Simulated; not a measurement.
# C213N2 defect cell: relaxing the atoms and single point

Aim: for C213N2 defect cell, 5 runs in a chain (relaxing the atoms and single point).

Program: an electronic-structure code. Level of theory: DFT PBE, scalar-relativistic, plane waves, PAW, and further levels as typed in the inputs. These are calculated values, not measurements.

### 1 Starting point

It takes space group Cmm2 (No. 35, orthorhombic). The conventional cell has a = 15.146 Å, b = 15.146 Å, c = 10.710 Å, α = 90.00°, β = 90.00°, γ = 90.00°. Around C (site symmetry m) lie 3 C at 1.55 Å. N (site symmetry m) has 3 C at 1.55 Å as nearest neighbours. C (site symmetry 1) is surrounded by 4 C at 1.55 Å. Around C (site symmetry 1) lie 3 C at 1.55 Å and 1 N at 1.55 Å. C (site symmetry m) is surrounded by 3 C at 1.55 Å and 1 N at 1.55 Å. C (site symmetry m) has 4 C at 1.55 Å as nearest neighbours. Only part of the 74 independent sites is listed.

The input asks for a charge of -1 e on the cell.

As a file:

```
C N
1.0
    10.71000    0.00000    0.00000
     0.00000   10.71000    0.00000
     0.00000    0.00000   10.71000
C N
213 2
Direct
  0.41667 0.41667 0.41667
  0.41667 0.58333 0.25000
  0.33333 0.33333 0.33333
  0.33333 0.66667 0.33333
  0.66667 0.33333 0.33333
  0.66667 0.66667 0.33333
  0.33333 0.50000 0.16667
  0.33333 0.50000 0.50000
  0.66667 0.50000 0.16667
  0.66667 0.50000 0.50000
  0.50000 0.33333 0.16667
  0.50000 0.33333 0.50000
  0.50000 0.66667 0.16667
  0.50000 0.66667 0.50000
  0.41667 0.41667 0.08333
  0.41667 0.75000 0.41667
  0.75000 0.41667 0.41667
  0.41667 0.25000 0.25000
  0.41667 0.58333 0.58333
  0.75000 0.58333 0.25000
  0.25000 0.41667 0.25000
  0.58333 0.41667 0.58333
  0.58333 0.75000 0.25000
  0.25000 0.58333 0.41667
  0.58333 0.25000 0.41667
  0.58333 0.58333 0.08333
  0.16667 0.50000 0.33333
  0.50000 0.16667 0.33333
  0.50000 0.50000 0.00000
  0.50000 0.50000 0.66667
  0.50000 0.83333 0.33333
  0.83333 0.50000 0.33333
  0.41667 0.75000 0.08333
  0.75000 0.41667 0.08333
  0.75000 0.75000 0.41667
  0.41667 0.25000 0.58333
  0.75000 0.25000 0.25000
  0.75000 0.58333 0.58333
  0.25000 0.41667 0.58333
  0.25000 0.75000 0.25000
  0.58333 0.75000 0.58333
  0.25000 0.25000 0.41667
  0.25000 0.58333 0.08333
  0.58333 0.25000 0.08333
  0.33333 0.33333 0.00000
  0.33333 0.33333 0.66667
  0.33333 0.66667 0.00000
  0.33333 0.66667 0.66667
  0.66667 0.33333 0.00000
  0.66667 0.33333 0.66667
  0.66667 0.66667 0.00000
  0.66667 0.66667 0.66667
  0.33333 0.16667 0.16667
  0.33333 0.16667 0.50000
  0.33333 0.83333 0.16667
  0.33333 0.83333 0.50000
  0.66667 0.16667 0.16667
  0.66667 0.16667 0.50000
  0.66667 0.83333 0.16667
  0.66667 0.83333 0.50000
  0.16667 0.33333 0.16667
  0.16667 0.33333 0.50000
  0.16667 0.66667 0.16667
  0.16667 0.66667 0.50000
  0.83333 0.33333 0.16667
  0.83333 0.33333 0.50000
  0.83333 0.66667 0.16667
  0.83333 0.66667 0.50000
  0.08333 0.41667 0.41667
  0.41667 0.08333 0.41667
  0.41667 0.41667 0.75000
  0.75000 0.75000 0.08333
  0.08333 0.58333 0.25000
  0.41667 0.58333 0.91667
  0.41667 0.91667 0.25000
  0.75000 0.25000 0.58333
  0.25000 0.75000 0.58333
  0.58333 0.08333 0.25000
  0.58333 0.41667 0.91667
  0.91667 0.41667 0.25000
  0.25000 0.25000 0.08333
  0.58333 0.58333 0.75000
  0.58333 0.91667 0.41667
  0.91667 0.58333 0.41667
  0.16667 0.16667 0.33333
  0.16667 0.50000 0.00000
  0.16667 0.50000 0.66667
  0.16667 0.83333 0.33333
  0.50000 0.16667 0.00000
  0.50000 0.16667 0.66667
  0.50000 0.83333 0.00000
  0.50000 0.83333 0.66667
  0.83333 0.16667 0.33333
  0.83333 0.50000 0.00000
  0.83333 0.50000 0.66667
  0.83333 0.83333 0.33333
  0.08333 0.41667 0.08333
  0.08333 0.75000 0.41667
  0.41667 0.08333 0.08333
  0.41667 0.75000 0.75000
  0.75000 0.08333 0.41667
  0.75000 0.41667 0.75000
  0.08333 0.25000 0.25000
  0.08333 0.58333 0.58333
  0.41667 0.25000 0.91667
  0.41667 0.91667 0.58333
  0.75000 0.58333 0.91667
  0.75000 0.91667 0.25000
  0.25000 0.08333 0.25000
  0.25000 0.41667 0.91667
  0.58333 0.08333 0.58333
  0.58333 0.75000 0.91667
  0.91667 0.41667 0.58333
  0.91667 0.75000 0.25000
  0.25000 0.58333 0.75000
  0.25000 0.91667 0.41667
  0.58333 0.25000 0.75000
  0.58333 0.91667 0.08333
  0.91667 0.25000 0.41667
  0.91667 0.58333 0.08333
  0.00000 0.33333 0.33333
  0.00000 0.66667 0.33333
  0.33333 0.00000 0.33333
  0.66667 0.00000 0.33333
  0.00000 0.50000 0.16667
  0.00000 0.50000 0.50000
  0.33333 0.50000 0.83333
  0.66667 0.50000 0.83333
  0.50000 0.00000 0.16667
  0.50000 0.00000 0.50000
  0.50000 0.33333 0.83333
  0.50000 0.66667 0.83333
  0.08333 0.75000 0.08333
  0.75000 0.08333 0.08333
  0.75000 0.75000 0.75000
  0.08333 0.25000 0.58333
  0.75000 0.25000 0.91667
  0.75000 0.91667 0.58333
  0.25000 0.08333 0.58333
  0.25000 0.75000 0.91667
  0.91667 0.75000 0.58333
  0.25000 0.25000 0.75000
  0.25000 0.91667 0.08333
  0.91667 0.25000 0.08333
  0.16667 0.16667 0.00000
  0.16667 0.16667 0.66667
  0.16667 0.83333 0.00000
  0.16667 0.83333 0.66667
  0.83333 0.16667 0.00000
  0.83333 0.16667 0.66667
  0.83333 0.83333 0.00000
  0.83333 0.83333 0.66667
  0.08333 0.08333 0.41667
  0.08333 0.41667 0.75000
  0.41667 0.08333 0.75000
  0.08333 0.58333 0.91667
  0.08333 0.91667 0.25000
  0.41667 0.91667 0.91667
  0.58333 0.08333 0.91667
  0.91667 0.08333 0.25000
  0.91667 0.41667 0.91667
  0.58333 0.91667 0.75000
  0.91667 0.58333 0.75000
  0.91667 0.91667 0.41667
  0.00000 0.33333 0.00000
  0.00000 0.33333 0.66667
  0.00000 0.66667 0.00000
  0.00000 0.66667 0.66667
  0.33333 0.00000 0.00000
  0.33333 0.00000 0.66667
  0.66667 0.00000 0.00000
  0.66667 0.00000 0.66667
  0.00000 0.16667 0.16667
  0.00000 0.16667 0.50000
  0.00000 0.83333 0.16667
  0.00000 0.83333 0.50000
  0.33333 0.16667 0.83333
  0.33333 0.83333 0.83333
  0.66667 0.16667 0.83333
  0.66667 0.83333 0.83333
  0.16667 0.00000 0.16667
  0.16667 0.00000 0.50000
  0.16667 0.33333 0.83333
  0.16667 0.66667 0.83333
  0.83333 0.00000 0.16667
  0.83333 0.00000 0.50000
  0.83333 0.33333 0.83333
  0.83333 0.66667 0.83333
  0.08333 0.08333 0.08333
  0.08333 0.75000 0.75000
  0.75000 0.08333 0.75000
  0.08333 0.25000 0.91667
  0.08333 0.91667 0.58333
  0.75000 0.91667 0.91667
  0.25000 0.08333 0.91667
  0.91667 0.08333 0.58333
  0.91667 0.75000 0.91667
  0.25000 0.91667 0.75000
  0.91667 0.25000 0.75000
  0.91667 0.91667 0.08333
  0.00000 0.00000 0.33333
  0.00000 0.50000 0.83333
  0.50000 0.00000 0.83333
  0.08333 0.08333 0.75000
  0.08333 0.91667 0.91667
  0.91667 0.08333 0.91667
  0.91667 0.91667 0.75000
  0.00000 0.00000 0.00000
  0.00000 0.00000 0.66667
  0.00000 0.16667 0.83333
  0.00000 0.83333 0.83333
  0.16667 0.00000 0.83333
  0.83333 0.00000 0.83333
  0.58333 0.41667 0.25000
  0.58333 0.58333 0.41667
```

### 2 Ground state, relaxed

input.yaml

```yaml
crystal:
  lattice:
    - [10.71, 0.0, 0.0]
    - [0.0, 10.71, 0.0]
    - [0.0, 0.0, 10.71]
  atoms:
    - { symbol: C, position: [0.41666667, 0.41666667, 0.41666667], spin: 0.5 }
    - { symbol: C, position: [0.41666667, 0.58333333, 0.25], spin: 0.5 }
    - { symbol: "N", position: [0.58333333, 0.41666667, 0.25] }
    - { symbol: "N", position: [0.58333333, 0.58333333, 0.41666667] }
    - { symbol: C, position: [0.33333333, 0.33333333, 0.33333333] }
    - { symbol: C, position: [0.33333333, 0.66666667, 0.33333333] }
    - { symbol: C, position: [0.66666667, 0.33333333, 0.33333333] }
    - { symbol: C, position: [0.66666667, 0.66666667, 0.33333333] }
    - { symbol: C, position: [0.33333333, 0.5, 0.16666667] }
    - { symbol: C, position: [0.33333333, 0.5, 0.5] }
    - { symbol: C, position: [0.66666667, 0.5, 0.16666667] }
    - { symbol: C, position: [0.66666667, 0.5, 0.5] }
    - { symbol: C, position: [0.5, 0.33333333, 0.16666667] }
    - { symbol: C, position: [0.5, 0.33333333, 0.5] }
    - { symbol: C, position: [0.5, 0.66666667, 0.16666667] }
    - { symbol: C, position: [0.5, 0.66666667, 0.5] }
    - { symbol: C, position: [0.41666667, 0.41666667, 0.08333333] }
    - { symbol: C, position: [0.41666667, 0.75, 0.41666667] }
    - { symbol: C, position: [0.75, 0.41666667, 0.41666667] }
    - { symbol: C, position: [0.41666667, 0.25, 0.25] }
    - { symbol: C, position: [0.41666667, 0.58333333, 0.58333333] }
    - { symbol: C, position: [0.75, 0.58333333, 0.25] }
    - { symbol: C, position: [0.25, 0.41666667, 0.25] }
    - { symbol: C, position: [0.58333333, 0.41666667, 0.58333333] }
    - { symbol: C, position: [0.58333333, 0.75, 0.25] }
    - { symbol: C, position: [0.25, 0.58333333, 0.41666667] }
    - { symbol: C, position: [0.58333333, 0.25, 0.41666667] }
    - { symbol: C, position: [0.58333333, 0.58333333, 0.08333333] }
    - { symbol: C, position: [0.16666667, 0.5, 0.33333333] }
    - { symbol: C, position: [0.5, 0.16666667, 0.33333333] }
    - { symbol: C, position: [0.5, 0.5, 0.0] }
    - { symbol: C, position: [0.5, 0.5, 0.66666667] }
    - { symbol: C, position: [0.5, 0.83333333, 0.33333333] }
    - { symbol: C, position: [0.83333333, 0.5, 0.33333333] }
    - { symbol: C, position: [0.41666667, 0.75, 0.08333333] }
    - { symbol: C, position: [0.75, 0.41666667, 0.08333333] }
    - { symbol: C, position: [0.75, 0.75, 0.41666667] }
    - { symbol: C, position: [0.41666667, 0.25, 0.58333333] }
    - { symbol: C, position: [0.75, 0.25, 0.25] }
    - { symbol: C, position: [0.75, 0.58333333, 0.58333333] }
    - { symbol: C, position: [0.25, 0.41666667, 0.58333333] }
    - { symbol: C, position: [0.25, 0.75, 0.25] }
    - { symbol: C, position: [0.58333333, 0.75, 0.58333333] }
    - { symbol: C, position: [0.25, 0.25, 0.41666667] }
    - { symbol: C, position: [0.25, 0.58333333, 0.08333333] }
    - { symbol: C, position: [0.58333333, 0.25, 0.08333333] }
    - { symbol: C, position: [0.33333333, 0.33333333, 0.0] }
    - { symbol: C, position: [0.33333333, 0.33333333, 0.66666667] }
    - { symbol: C, position: [0.33333333, 0.66666667, 0.0] }
    - { symbol: C, position: [0.33333333, 0.66666667, 0.66666667] }
    - { symbol: C, position: [0.66666667, 0.33333333, 0.0] }
    - { symbol: C, position: [0.66666667, 0.33333333, 0.66666667] }
    - { symbol: C, position: [0.66666667, 0.66666667, 0.0] }
    - { symbol: C, position: [0.66666667, 0.66666667, 0.66666667] }
    - { symbol: C, position: [0.33333333, 0.16666667, 0.16666667] }
    - { symbol: C, position: [0.33333333, 0.16666667, 0.5] }
    - { symbol: C, position: [0.33333333, 0.83333333, 0.16666667] }
    - { symbol: C, position: [0.33333333, 0.83333333, 0.5] }
    - { symbol: C, position: [0.66666667, 0.16666667, 0.16666667] }
    - { symbol: C, position: [0.66666667, 0.16666667, 0.5] }
    - { symbol: C, position: [0.66666667, 0.83333333, 0.16666667] }
    - { symbol: C, position: [0.66666667, 0.83333333, 0.5] }
    - { symbol: C, position: [0.16666667, 0.33333333, 0.16666667] }
    - { symbol: C, position: [0.16666667, 0.33333333, 0.5] }
    - { symbol: C, position: [0.16666667, 0.66666667, 0.16666667] }
    - { symbol: C, position: [0.16666667, 0.66666667, 0.5] }
    - { symbol: C, position: [0.83333333, 0.33333333, 0.16666667] }
    - { symbol: C, position: [0.83333333, 0.33333333, 0.5] }
    - { symbol: C, position: [0.83333333, 0.66666667, 0.16666667] }
    - { symbol: C, position: [0.83333333, 0.66666667, 0.5] }
    - { symbol: C, position: [0.08333333, 0.41666667, 0.41666667] }
    - { symbol: C, position: [0.41666667, 0.08333333, 0.41666667] }
    - { symbol: C, position: [0.41666667, 0.41666667, 0.75] }
    - { symbol: C, position: [0.75, 0.75, 0.08333333] }
    - { symbol: C, position: [0.08333333, 0.58333333, 0.25] }
    - { symbol: C, position: [0.41666667, 0.58333333, 0.91666667] }
    - { symbol: C, position: [0.41666667, 0.91666667, 0.25] }
    - { symbol: C, position: [0.75, 0.25, 0.58333333] }
    - { symbol: C, position: [0.25, 0.75, 0.58333333] }
    - { symbol: C, position: [0.58333333, 0.08333333, 0.25] }
    - { symbol: C, position: [0.58333333, 0.41666667, 0.91666667] }
    - { symbol: C, position: [0.91666667, 0.41666667, 0.25] }
    - { symbol: C, position: [0.25, 0.25, 0.08333333] }
    - { symbol: C, position: [0.58333333, 0.58333333, 0.75] }
    - { symbol: C, position: [0.58333333, 0.91666667, 0.41666667] }
    - { symbol: C, position: [0.91666667, 0.58333333, 0.41666667] }
    - { symbol: C, position: [0.16666667, 0.16666667, 0.33333333] }
    - { symbol: C, position: [0.16666667, 0.5, 0.0] }
    - { symbol: C, position: [0.16666667, 0.5, 0.66666667] }
    - { symbol: C, position: [0.16666667, 0.83333333, 0.33333333] }
    - { symbol: C, position: [0.5, 0.16666667, 0.0] }
    - { symbol: C, position: [0.5, 0.16666667, 0.66666667] }
    - { symbol: C, position: [0.5, 0.83333333, 0.0] }
    - { symbol: C, position: [0.5, 0.83333333, 0.66666667] }
    - { symbol: C, position: [0.83333333, 0.16666667, 0.33333333] }
    - { symbol: C, position: [0.83333333, 0.5, 0.0] }
    - { symbol: C, position: [0.83333333, 0.5, 0.66666667] }
    - { symbol: C, position: [0.83333333, 0.83333333, 0.33333333] }
    - { symbol: C, position: [0.08333333, 0.41666667, 0.08333333] }
    - { symbol: C, position: [0.08333333, 0.75, 0.41666667] }
    - { symbol: C, position: [0.41666667, 0.08333333, 0.08333333] }
    - { symbol: C, position: [0.41666667, 0.75, 0.75] }
    - { symbol: C, position: [0.75, 0.08333333, 0.41666667] }
    - { symbol: C, position: [0.75, 0.41666667, 0.75] }
    - { symbol: C, position: [0.08333333, 0.25, 0.25] }
    - { symbol: C, position: [0.08333333, 0.58333333, 0.58333333] }
    - { symbol: C, position: [0.41666667, 0.25, 0.91666667] }
    - { symbol: C, position: [0.41666667, 0.91666667, 0.58333333] }
    - { symbol: C, position: [0.75, 0.58333333, 0.91666667] }
    - { symbol: C, position: [0.75, 0.91666667, 0.25] }
    - { symbol: C, position: [0.25, 0.08333333, 0.25] }
    - { symbol: C, position: [0.25, 0.41666667, 0.91666667] }
    - { symbol: C, position: [0.58333333, 0.08333333, 0.58333333] }
    - { symbol: C, position: [0.58333333, 0.75, 0.91666667] }
    - { symbol: C, position: [0.91666667, 0.41666667, 0.58333333] }
    - { symbol: C, position: [0.91666667, 0.75, 0.25] }
    - { symbol: C, position: [0.25, 0.58333333, 0.75] }
    - { symbol: C, position: [0.25, 0.91666667, 0.41666667] }
    - { symbol: C, position: [0.58333333, 0.25, 0.75] }
    - { symbol: C, position: [0.58333333, 0.91666667, 0.08333333] }
    - { symbol: C, position: [0.91666667, 0.25, 0.41666667] }
    - { symbol: C, position: [0.91666667, 0.58333333, 0.08333333] }
    - { symbol: C, position: [0.0, 0.33333333, 0.33333333] }
    - { symbol: C, position: [0.0, 0.66666667, 0.33333333] }
    - { symbol: C, position: [0.33333333, 0.0, 0.33333333] }
    - { symbol: C, position: [0.66666667, 0.0, 0.33333333] }
    - { symbol: C, position: [0.0, 0.5, 0.16666667] }
    - { symbol: C, position: [0.0, 0.5, 0.5] }
    - { symbol: C, position: [0.33333333, 0.5, 0.83333333] }
    - { symbol: C, position: [0.66666667, 0.5, 0.83333333] }
    - { symbol: C, position: [0.5, 0.0, 0.16666667] }
    - { symbol: C, position: [0.5, 0.0, 0.5] }
    - { symbol: C, position: [0.5, 0.33333333, 0.83333333] }
    - { symbol: C, position: [0.5, 0.66666667, 0.83333333] }
    - { symbol: C, position: [0.08333333, 0.75, 0.08333333] }
    - { symbol: C, position: [0.75, 0.08333333, 0.08333333] }
    - { symbol: C, position: [0.75, 0.75, 0.75] }
    - { symbol: C, position: [0.08333333, 0.25, 0.58333333] }
    - { symbol: C, position: [0.75, 0.25, 0.91666667] }
    - { symbol: C, position: [0.75, 0.91666667, 0.58333333] }
    - { symbol: C, position: [0.25, 0.08333333, 0.58333333] }
    - { symbol: C, position: [0.25, 0.75, 0.91666667] }
    - { symbol: C, position: [0.91666667, 0.75, 0.58333333] }
    - { symbol: C, position: [0.25, 0.25, 0.75] }
    - { symbol: C, position: [0.25, 0.91666667, 0.08333333] }
    - { symbol: C, position: [0.91666667, 0.25, 0.08333333] }
    - { symbol: C, position: [0.16666667, 0.16666667, 0.0] }
    - { symbol: C, position: [0.16666667, 0.16666667, 0.66666667] }
    - { symbol: C, position: [0.16666667, 0.83333333, 0.0] }
    - { symbol: C, position: [0.16666667, 0.83333333, 0.66666667] }
    - { symbol: C, position: [0.83333333, 0.16666667, 0.0] }
    - { symbol: C, position: [0.83333333, 0.16666667, 0.66666667] }
    - { symbol: C, position: [0.83333333, 0.83333333, 0.0] }
    - { symbol: C, position: [0.83333333, 0.83333333, 0.66666667] }
    - { symbol: C, position: [0.08333333, 0.08333333, 0.41666667] }
    - { symbol: C, position: [0.08333333, 0.41666667, 0.75] }
    - { symbol: C, position: [0.41666667, 0.08333333, 0.75] }
    - { symbol: C, position: [0.08333333, 0.58333333, 0.91666667] }
    - { symbol: C, position: [0.08333333, 0.91666667, 0.25] }
    - { symbol: C, position: [0.41666667, 0.91666667, 0.91666667] }
    - { symbol: C, position: [0.58333333, 0.08333333, 0.91666667] }
    - { symbol: C, position: [0.91666667, 0.08333333, 0.25] }
    - { symbol: C, position: [0.91666667, 0.41666667, 0.91666667] }
    - { symbol: C, position: [0.58333333, 0.91666667, 0.75] }
    - { symbol: C, position: [0.91666667, 0.58333333, 0.75] }
    - { symbol: C, position: [0.91666667, 0.91666667, 0.41666667] }
    - { symbol: C, position: [0.0, 0.33333333, 0.0] }
    - { symbol: C, position: [0.0, 0.33333333, 0.66666667] }
    - { symbol: C, position: [0.0, 0.66666667, 0.0] }
    - { symbol: C, position: [0.0, 0.66666667, 0.66666667] }
    - { symbol: C, position: [0.33333333, 0.0, 0.0] }
    - { symbol: C, position: [0.33333333, 0.0, 0.66666667] }
    - { symbol: C, position: [0.66666667, 0.0, 0.0] }
    - { symbol: C, position: [0.66666667, 0.0, 0.66666667] }
    - { symbol: C, position: [0.0, 0.16666667, 0.16666667] }
    - { symbol: C, position: [0.0, 0.16666667, 0.5] }
    - { symbol: C, position: [0.0, 0.83333333, 0.16666667] }
    - { symbol: C, position: [0.0, 0.83333333, 0.5] }
    - { symbol: C, position: [0.33333333, 0.16666667, 0.83333333] }
    - { symbol: C, position: [0.33333333, 0.83333333, 0.83333333] }
    - { symbol: C, position: [0.66666667, 0.16666667, 0.83333333] }
    - { symbol: C, position: [0.66666667, 0.83333333, 0.83333333] }
    - { symbol: C, position: [0.16666667, 0.0, 0.16666667] }
    - { symbol: C, position: [0.16666667, 0.0, 0.5] }
    - { symbol: C, position: [0.16666667, 0.33333333, 0.83333333] }
    - { symbol: C, position: [0.16666667, 0.66666667, 0.83333333] }
    - { symbol: C, position: [0.83333333, 0.0, 0.16666667] }
    - { symbol: C, position: [0.83333333, 0.0, 0.5] }
    - { symbol: C, position: [0.83333333, 0.33333333, 0.83333333] }
    - { symbol: C, position: [0.83333333, 0.66666667, 0.83333333] }
    - { symbol: C, position: [0.08333333, 0.08333333, 0.08333333] }
    - { symbol: C, position: [0.08333333, 0.75, 0.75] }
    - { symbol: C, position: [0.75, 0.08333333, 0.75] }
    - { symbol: C, position: [0.08333333, 0.25, 0.91666667] }
    - { symbol: C, position: [0.08333333, 0.91666667, 0.58333333] }
    - { symbol: C, position: [0.75, 0.91666667, 0.91666667] }
    - { symbol: C, position: [0.25, 0.08333333, 0.91666667] }
    - { symbol: C, position: [0.91666667, 0.08333333, 0.58333333] }
    - { symbol: C, position: [0.91666667, 0.75, 0.91666667] }
    - { symbol: C, position: [0.25, 0.91666667, 0.75] }
    - { symbol: C, position: [0.91666667, 0.25, 0.75] }
    - { symbol: C, position: [0.91666667, 0.91666667, 0.08333333] }
    - { symbol: C, position: [0.0, 0.0, 0.33333333] }
    - { symbol: C, position: [0.0, 0.5, 0.83333333] }
    - { symbol: C, position: [0.5, 0.0, 0.83333333] }
    - { symbol: C, position: [0.08333333, 0.08333333, 0.75] }
    - { symbol: C, position: [0.08333333, 0.91666667, 0.91666667] }
    - { symbol: C, position: [0.91666667, 0.08333333, 0.91666667] }
    - { symbol: C, position: [0.91666667, 0.91666667, 0.75] }
    - { symbol: C, position: [0.0, 0.0, 0.0] }
    - { symbol: C, position: [0.0, 0.0, 0.66666667] }
    - { symbol: C, position: [0.0, 0.16666667, 0.83333333] }
    - { symbol: C, position: [0.0, 0.83333333, 0.83333333] }
    - { symbol: C, position: [0.16666667, 0.0, 0.83333333] }
    - { symbol: C, position: [0.83333333, 0.0, 0.83333333] }
magnetization:
  spin_polarized: true
total_charge: -1
scf:
  occupations: { method: explicit, values: { up: [[1, 1]], down: [[1, 0]] } }
  n_extra_bands: 6
output:
  forces: true
  stress: false
  eigenvalues: true
kpoints:
  mp_grid: { grid: [1, 1, 1] }
hamiltonian:
  xc: pbe
relax:
  f_tol: 0.02
  max_steps: 60
```

On the command line:

```bash
$ dft run input.yaml --threads 8 --pin off --max-ram 24576MiB --backend cpu --events-out ev --progress --plain --runs-dir out
```

Output, shortened:

```text
Warning: RAYON_NUM_THREADS=8 ignored (pool sized by the plan → 8); use --threads N
scf.n_extra_bands = 6 over 432 filled bands (N_el = 863.0): the run solves 438 bands
[...]
Pseudopotentials: kind: paw
Pseudopotential: C, paw, valence charge 4, recommended cutoff 420 eV (normal), C.paw
Pseudopotential: N, paw, valence charge 5, recommended cutoff 420 eV (normal), N.paw
Functional definition: PBE
[...]
Crystal: 215 atoms, lattice volume = 1228.481 Å³
Basis set: ecut = 420 eV, 23871 PW (Γ), exchange–correlation on 144×144×144 points (8 copies of the dense FFT grid, shifted against one another)
Bands: 438, of which v1, the nominal top of the filled ones, is band 432 counted from 1 (431 counted from 0)
Symmetry: 4 space group operations
[...]
    - { symbol: C, position: [0.08340929503114612, 0.9165865888197479, 0.9167467445135858] }
    - { symbol: C, position: [0.9167227326815576, 0.08324207161808346, 0.9165754049514168] }
    - { symbol: C, position: [0.9167227326815576, 0.9167579283819168, 0.7500912617152502] }
    - { symbol: C, position: [4.0149123412747725e-5, -0.0001385630466641887, 3.3078845296482696e-5] }
    - { symbol: C, position: [4.014912341274773e-5, 0.0001385630466641887, 0.6666335878213705] }
    - { symbol: C, position: [4.0149123412747725e-5, 0.16669974551196318, 0.8331947702866692] }
    - { symbol: C, position: [4.014912341274773e-5, 0.8333002544880368, 0.8334718963799976] }
    - { symbol: C, position: [0.1667557577037132, 6.544811498728992e-21, 0.8333333333333334] }
    - { symbol: C, position: [0.8332845004416746, 6.544811498728952e-21, 0.8333333333333334] }
```

Run time: 52 s. Hardware: 8 threads of Intel Xeon 6975P-C (Granite Rapids), shared host; peak memory 3.4 GiB.

Step by step:

```
step  E - E(step 1) (eV/cell)  largest force component (eV/Å)
   1                   0.0000                          2.1312
   2                  -0.7388                          0.7592
   3                  -0.9668                          0.1985
   4                  -0.9775                          0.0511
   5                  -0.9781                          0.0055
```

Step 1 is the start.

(Continued in part 2 of 4.)
